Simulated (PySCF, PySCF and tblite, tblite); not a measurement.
# C₉H₁₃ClSi: telling isomers apart by computed NMR, part 2 of 4

PySCF and tblite. Atoms count from 0.

## (7) Shieldings, isomer B, conformer 1: B3LYP/6-31G*

What the job is given:

```
{"job": {"xc": "B3LYP", "basis": "6-31G*", "kind": "nmr", "pop": false}, "charge": 0, "multiplicity": 1}
C     -1.734193    -1.953008    -0.419129
Si    -1.256249    -0.170492     0.051980
C     -2.173484     1.066822    -1.075130
C     -1.696119     0.156555     1.880228
C      0.616652     0.090590    -0.169321
C      1.191890     1.325531     0.117295
C      2.549269     1.539801    -0.034485
C      3.372076     0.519126    -0.479559
C      2.806658    -0.711228    -0.766735
Cl     3.820479    -2.002730    -1.325288
C      1.448809    -0.929285    -0.615826
H     -2.800821    -2.111775    -0.293724
H     -1.492938    -2.170416    -1.455096
H     -1.222141    -2.681204     0.202374
H     -1.911086     0.921261    -2.118772
H     -1.930364     2.093188    -0.818019
H     -3.249774     0.953576    -0.987561
H     -2.757945     0.017285     2.059182
H     -1.159807    -0.516069     2.542980
H     -1.445473     1.171359     2.173490
H      0.563671     2.131962     0.465393
H      2.976304     2.505421     0.193939
H      4.432669     0.673376    -0.602436
H      1.040181    -1.899883    -0.847720
```

Standard output:

```text
coarse grid: 21088 points
cycle   1  E = -1100.4860449873  dE =  1.371e+00  |g| = 6.952e-01  |ddm| = 4.717e+00
cycle   2  E = -1100.4394454242  dE =  4.660e-02  |g| = 8.056e-01  |ddm| = 1.474e+00
cycle   3  E = -1100.6101157573  dE = -1.707e-01  |g| = 1.380e-01  |ddm| = 8.757e-01
cycle   4  E = -1100.6152390219  dE = -5.123e-03  |g| = 4.462e-02  |ddm| = 2.052e-01
cycle   5  E = -1100.6157590926  dE = -5.201e-04  |g| = 1.120e-02  |ddm| = 5.956e-02
cycle   6  E = -1100.6157941095  dE = -3.502e-05  |g| = 2.637e-03  |ddm| = 1.707e-02
cycle   7  E = -1100.6157957088  dE = -1.599e-06  |g| = 8.769e-04  |ddm| = 3.234e-03
final grid: 194384 points
cycle   8  E = -1100.5070408818  dE = -2.759e-05  |g| = 8.739e-03  |ddm| = 3.147e-02
cycle   9  E = -1100.5070315204  dE =  9.361e-06  |g| = 1.061e-02  |ddm| = 2.074e-02
cycle  10  E = -1100.5070618629  dE = -3.034e-05  |g| = 8.353e-04  |ddm| = 1.198e-02
cycle  11  E = -1100.5070620253  dE = -1.624e-07  |g| = 3.109e-04  |ddm| = 1.272e-03
cycle  12  E = -1100.5070620513  dE = -2.599e-08  |g| = 8.565e-05  |ddm| = 4.239e-04
cycle  13  E = -1100.5070620533  dE = -1.993e-09  |g| = 3.042e-05  |ddm| = 1.339e-04
cycle  14  E = -1100.5070620535  dE = -2.356e-10  |g| = 6.071e-06  |ddm| = 3.562e-05
converged SCF energy = -1100.5070620535

GIAO shielding tensors (ppm)
atom      isotropic    diamagn.    paramagn.     s11        s22        s33       span
  0 C      194.306     251.589     -57.283    192.073    193.446    197.398      5.325
  1 Si     407.682     885.625    -477.943    388.476    403.181    431.388     42.912
  2 C      191.427     251.289     -59.863    187.293    190.565    196.423      9.130
  3 C      191.392     251.566     -60.174    187.240    190.523    196.414      9.175
  4 C       58.058     260.076    -202.018    -16.755      1.688    189.242    205.998
  5 C       68.118     261.974    -193.857    -33.163     55.830    181.686    214.849
  6 C       71.378     257.445    -186.067    -23.361     59.851    177.643    201.004
  7 C       69.789     255.981    -186.192    -15.388     60.622    164.131    179.519
  8 C       58.820     259.579    -200.758    -23.638     70.270    129.830    153.468
  9 Cl     745.818    1146.053    -400.235    602.650    602.886   1031.917    429.267
 10 C       65.599     262.710    -197.112    -26.054     61.933    160.917    186.971
 11 H       32.332      30.691       1.642     27.728     30.264     39.004     11.276
 12 H       32.173      32.266      -0.094     28.326     29.841     38.351     10.026
 13 H       32.169      32.461      -0.292     28.307     29.855     38.345     10.039
 14 H       32.425      31.998       0.427     28.471     30.477     38.325      9.854
 15 H       32.221      32.416      -0.196     27.472     30.670     38.519     11.047
 16 H       32.354      30.672       1.682     28.107     29.804     39.152     11.045
 17 H       32.356      30.863       1.493     28.112     29.801     39.155     11.043
 18 H       32.425      32.395       0.030     28.471     30.481     38.322      9.851
 19 H       32.223      32.652      -0.429     27.474     30.676     38.520     11.046
 20 H       25.147      35.352     -10.205     20.723     23.477     31.240     10.517
 21 H       25.262      28.746      -3.485     21.326     26.001     28.459      7.133
 22 H       25.387      26.773      -1.386     21.000     25.147     30.014      9.014
 23 H       25.264      35.208      -9.944     19.270     22.741     33.781     14.511
```

Wall time 35 s (1 thread of Arm Neoverse V2, shared host); peak memory 0.96 GiB.

Key values: HOMO -6.57 eV, LUMO -0.42 eV; dipole 2.07 D.

## (8) Shieldings, isomer B, conformer 2: B3LYP/6-31G*

What the job is given:

```
{"job": {"xc": "B3LYP", "basis": "6-31G*", "kind": "nmr", "pop": false}, "charge": 0, "multiplicity": 1}
C     -1.658668     0.765817    -1.823374
Si    -1.252772     0.239293    -0.034708
C     -1.610873     1.672890     1.172749
C     -2.295243    -1.282671     0.443427
C      0.601200    -0.182198     0.065119
C      1.061499    -1.440108     0.439986
C      2.414944    -1.719952     0.504923
C      3.346761    -0.745175     0.194570
C      2.895331     0.509481    -0.179296
Cl     4.046996     1.745034    -0.571763
C      1.543880     0.792866    -0.244446
H     -1.086375     1.639716    -2.118796
H     -1.432521    -0.026170    -2.531131
H     -2.710619     1.012326    -1.930799
H     -2.661146     1.947777     1.155444
H     -1.036841     2.558363     0.917828
H     -1.358111     1.403563     2.194014
H     -3.355167    -1.054308     0.390377
H     -2.109695    -2.119890    -0.222405
H     -2.083898    -1.609555     1.456930
H      0.349358    -2.212902     0.685224
H      2.752385    -2.703066     0.799297
H      4.404540    -0.951575     0.241047
H      1.223301     1.780209    -0.538417
```

Standard output:

```text
coarse grid: 21088 points
cycle   1  E = -1100.4862678233  dE =  1.371e+00  |g| = 6.950e-01  |ddm| = 4.718e+00
cycle   2  E = -1100.4401695728  dE =  4.610e-02  |g| = 8.044e-01  |ddm| = 1.470e+00
cycle   3  E = -1100.6104630108  dE = -1.703e-01  |g| = 1.358e-01  |ddm| = 8.705e-01
cycle   4  E = -1100.6153977561  dE = -4.935e-03  |g| = 4.483e-02  |ddm| = 2.029e-01
cycle   5  E = -1100.6159231743  dE = -5.254e-04  |g| = 1.127e-02  |ddm| = 6.035e-02
cycle   6  E = -1100.6159585455  dE = -3.537e-05  |g| = 2.676e-03  |ddm| = 1.713e-02
cycle   7  E = -1100.6159602018  dE = -1.656e-06  |g| = 8.638e-04  |ddm| = 3.269e-03
final grid: 194384 points
cycle   8  E = -1100.5070134115  dE = -2.628e-05  |g| = 8.593e-03  |ddm| = 3.221e-02
cycle   9  E = -1100.5070039785  dE =  9.433e-06  |g| = 1.046e-02  |ddm| = 2.075e-02
cycle  10  E = -1100.5070336935  dE = -2.972e-05  |g| = 9.440e-04  |ddm| = 1.224e-02
cycle  11  E = -1100.5070339093  dE = -2.158e-07  |g| = 3.292e-04  |ddm| = 1.392e-03
cycle  12  E = -1100.5070339395  dE = -3.018e-08  |g| = 8.069e-05  |ddm| = 4.515e-04
cycle  13  E = -1100.5070339412  dE = -1.752e-09  |g| = 2.920e-05  |ddm| = 1.312e-04
cycle  14  E = -1100.5070339414  dE = -2.183e-10  |g| = 5.900e-06  |ddm| = 3.200e-05
converged SCF energy = -1100.5070339414

GIAO shielding tensors (ppm)
atom      isotropic    diamagn.    paramagn.     s11        s22        s33       span
  0 C      191.480     251.443     -59.963    187.219    190.841    196.379      9.161
  1 Si     407.562     885.596    -478.034    388.533    402.697    431.455     42.922
  2 C      191.443     251.397     -59.954    187.193    190.784    196.350      9.157
  3 C      194.127     251.511     -57.384    191.647    193.348    197.387      5.739
  4 C       58.068     260.038    -201.970    -16.455      1.431    189.228    205.683
  5 C       68.619     261.819    -193.200    -32.072     57.090    180.840    212.912
  6 C       71.357     257.199    -185.842    -23.102     59.519    177.654    200.755
  7 C       69.708     256.022    -186.314    -15.614     60.628    164.111    179.725
  8 C       58.860     259.759    -200.899    -23.920     70.484    130.014    153.935
  9 Cl     746.385    1146.192    -399.806    603.298    604.180   1031.678    428.380
 10 C       65.187     262.952    -197.765    -27.131     60.729    161.963    189.094
 11 H       32.187      32.492      -0.305     27.348     30.845     38.369     11.020
 12 H       32.425      32.216       0.209     28.670     30.256     38.351      9.681
 13 H       32.354      30.751       1.603     28.088     29.783     39.189     11.101
 14 H       32.354      30.718       1.635     28.091     29.780     39.190     11.099
 15 H       32.187      32.453      -0.265     27.349     30.849     38.365     11.016
 16 H       32.425      32.144       0.281     28.672     30.261     38.344      9.672
 17 H       32.341      30.699       1.641     27.779     30.309     38.934     11.155
 18 H       32.193      32.424      -0.231     28.362     29.706     38.510     10.148
 19 H       32.194      32.390      -0.196     28.365     29.708     38.508     10.143
 20 H       25.289      35.340     -10.051     20.236     24.002     31.630     11.394
 21 H       25.324      28.560      -3.236     21.421     26.030     28.520      7.099
 22 H       25.387      26.814      -1.427     21.007     25.142     30.013      9.006
 23 H       25.131      35.192     -10.061     19.779     22.305     33.308     13.528
```

Wall time 34 s (1 thread of Arm Neoverse V2, shared host); peak memory 0.96 GiB.

This run: HOMO -6.60 eV, LUMO -0.43 eV; dipole 2.08 D.

## (9) The ensemble, isomer B: properties at B3LYP/6-31G*

What the job is given:

```
{"job": {"study": "conf", "smiles": "C[Si](C)(C)c1cccc(Cl)c1", "search": {"seed": 4244, "n_embed": 60, "ff_keep": 14, "window": 2.5, "nmax": 4, "temps": [250, 298.15, 350], "t_ref": 298.15, "order": 0.001}, "level": {"nmr": {"xc": "B3LYP", "basis": "6-31G*"}}, "kind": "conf"}, "charge": 0, "multiplicity": 1}
C     -1.734193    -1.953008    -0.419129
Si    -1.256249    -0.170492     0.051980
C     -2.173484     1.066822    -1.075130
C     -1.696119     0.156555     1.880228
C      0.616652     0.090590    -0.169321
C      1.191890     1.325531     0.117295
C      2.549269     1.539801    -0.034485
C      3.372076     0.519126    -0.479559
C      2.806658    -0.711228    -0.766735
Cl     3.820479    -2.002730    -1.325288
C      1.448809    -0.929285    -0.615826
H     -2.800821    -2.111775    -0.293724
H     -1.492938    -2.170416    -1.455096
H     -1.222141    -2.681204     0.202374
H     -1.911086     0.921261    -2.118772
H     -1.930364     2.093188    -0.818019
H     -3.249774     0.953576    -0.987561
H     -2.757945     0.017285     2.059182
H     -1.159807    -0.516069     2.542980
H     -1.445473     1.171359     2.173490
H      0.563671     2.131962     0.465393
H      2.976304     2.505421     0.193939
H      4.432669     0.673376    -0.602436
H      1.040181    -1.899883    -0.847720
```

Standard output:

```text
conformer  sym    E(xTB)   E(DFT)   G(298.15 K)  weight  dipole/D
    1     Cs      0.000    0.000    0.000   0.5062    2.073
    2     Cs      0.005    0.018    0.015   0.4938    2.076

mean shielding (ppm) by class
class atoms           250 K   298.15 K      350 K
  0 C  0,2,3        192.363    192.363    192.363
  1 Si 1            407.623    407.623    407.623
  2 C  4             58.063     58.063     58.063
  3 C  5             68.365     68.365     68.365
  4 C  6             71.367     71.367     71.367
  5 C  7             69.749     69.749     69.749
  6 C  8              58.84      58.84      58.84
  7 Cl 9            746.098    746.098    746.098
  8 C  10            65.395     65.395     65.395
  9 H  11,12,13      32.296     32.296     32.296
 10 H  20            25.217     25.217     25.217
 11 H  21            25.292     25.292     25.292
 12 H  22            25.387     25.387     25.387
 13 H  23            25.198     25.198     25.198
```

The search (ETKDG and KDG, MMFF94s, GFN2-xTB) embedded 60 structures, kept 2 distinct ones after the force field and 2 after xTB; 2 were carried on (window 2.5 kcal/mol at the search's own energies). Energies: B3LYP/6-31G* with D3(BJ).

The conformers at 298 K:

```
no.  group  mirror pair  ΔE xTB  ΔE DFT    ΔG  weight (%)  μ (D)  C0–Si1–C4–C5 (°)     A, B, C (GHz)
  1     Cs           no    0.00    0.00  0.00        50.6   2.07               180  1.41, 0.45, 0.39
  2     Cs           no    0.01    0.02  0.01        49.4   2.08              -120  1.40, 0.46, 0.39
```

Energies in kcal/mol. ΔG holds xTB vibrations and rotation, symmetry numbers and mirror pairs.

Weights (%) by temperature:

```
no.  250 K  298 K  350 K
  1   50.6   50.6   50.6
  2   49.4   49.4   49.4
```

Other ways of weighting, at the same temperature:

```
                      scheme    1   2  mean μ (D)
             DFT free energy   51  49        2.07
DFT energy, symmetry counted   51  49        2.07
            DFT energy alone   51  49        2.07
xTB energy, symmetry counted   50  50        2.07
             xTB free energy   50  50        2.07
       lowest conformer only  100   0        2.07
               equal weights   50  50        2.08
```

Shifts against references run at the same level (¹H TMS 32.51, ¹³C TMS 191.9, ²⁹Si TMS 412.6 ppm of shielding), by class of atoms, at 298 K:

```
                   atoms                               environment    no. 1    no. 2  average
                      C4               substituted aromatic carbon    133.8    133.8    133.8
                      C8          aromatic carbon bearing chlorine    133.1    133.0    133.1
                     C10                               aromatic CH    126.3    126.7    126.5
                      C5                               aromatic CH    123.8    123.3    123.5
                      C7                               aromatic CH    122.1    122.2    122.2
                      C6                               aromatic CH    120.5    120.5    120.5
              C0, C2, C3                methyl carbon bonded to Si     -0.5     -0.4     -0.5
                     H23                hydrogen on an aromatic CH     7.24     7.38     7.31
                     H20                hydrogen on an aromatic CH     7.36     7.22     7.29
                     H21                hydrogen on an aromatic CH     7.24     7.18     7.21
                     H22                hydrogen on an aromatic CH     7.12     7.12     7.12
H11, H12, H13 and 6 more  hydrogen on a methyl carbon bonded to Si     0.21     0.21     0.21
                     Si1                     silicon bonded to 4 C      5.0      5.1      5.0
                     Cl9                      chlorine bonded to C  746 (σ)  746 (σ)  746 (σ)
```

Effective distances for nuclear Overhauser effects, ⟨r⁻⁶⟩^(−1/6) over all pairs of two classes (Å): H20···H21 2.46; H21···H22 2.47; H11···H23 3.36; H11···H20 3.37.

## (10) GFN2-xTB relaxation, isomer C, conformer 1

What the job is given:

```
{"job": {"xc": "GFN2-xTB", "basis": "xTB", "kind": "relax"}, "charge": 0, "multiplicity": 1}
C     -1.460800    -1.733100    -1.258900
Si    -1.270800    -0.196600    -0.195600
C     -2.082500     1.256200    -1.019900
C     -2.066300    -0.485200     1.480200
C      0.600800     0.119800     0.081600
C      1.399400    -0.857900     0.686700
C      2.771000    -0.633200     0.882500
C      3.351700     0.566000     0.475700
Cl     5.032400     0.828900     0.715700
C      2.563500     1.540300    -0.134500
C      1.198100     1.322600    -0.339500
H     -1.026200    -2.608600    -0.775500
H     -2.534500    -1.938100    -1.419800
H     -0.982600    -1.588500    -2.232200
H     -1.650300     1.458800    -2.002700
H     -1.994300     2.166400    -0.405100
H     -3.157700     1.068200    -1.163800
H     -3.139400    -0.681500     1.374600
H     -1.934900     0.382400     2.142400
H     -1.617100    -1.358700     1.992500
H      0.976500    -1.796400     1.027500
H      3.375400    -1.399300     1.364100
H      3.022700     2.484300    -0.450100
H      0.614200     2.103000    -0.818500
```

Standard output:

```text
step      E/eV     max force
  0    -874.74512    1.298
  1    -874.83235    0.508
  2    -874.85104    0.290
  3    -874.86062    0.192
  4    -874.86733    0.146
  5    -874.87016    0.099
  6    -874.87269    0.137
  7    -874.87518    0.159
  8    -874.87709    0.099
  9    -874.87788    0.043
 10    -874.87813    0.028
 11    -874.87813    0.028
 12    -874.87821    0.023
 13    -874.87840    0.024
 14    -874.87848    0.033
 15    -874.87860    0.033
 16    -874.87867    0.021
 17    -874.87876    0.022
 18    -874.87883    0.025
 19    -874.87891    0.027
 20    -874.87900    0.025
 21    -874.87909    0.017
 22    -874.87915    0.016
 23    -874.87921    0.014
 24    -874.87926    0.015
 25    -874.87932    0.019
 26    -874.87937    0.017
 27    -874.87943    0.013
 28    -874.87947    0.015
 29    -874.87952    0.020
 30    -874.87956    0.017
 31    -874.87959    0.009
 32    -874.87960    0.007
 33    -874.87961    0.006
 34    -874.87961    0.004
```

Relaxing gained 0.134 eV and moved the atoms by 0.03 Å on average (rms).

[end of part 2 of 4]
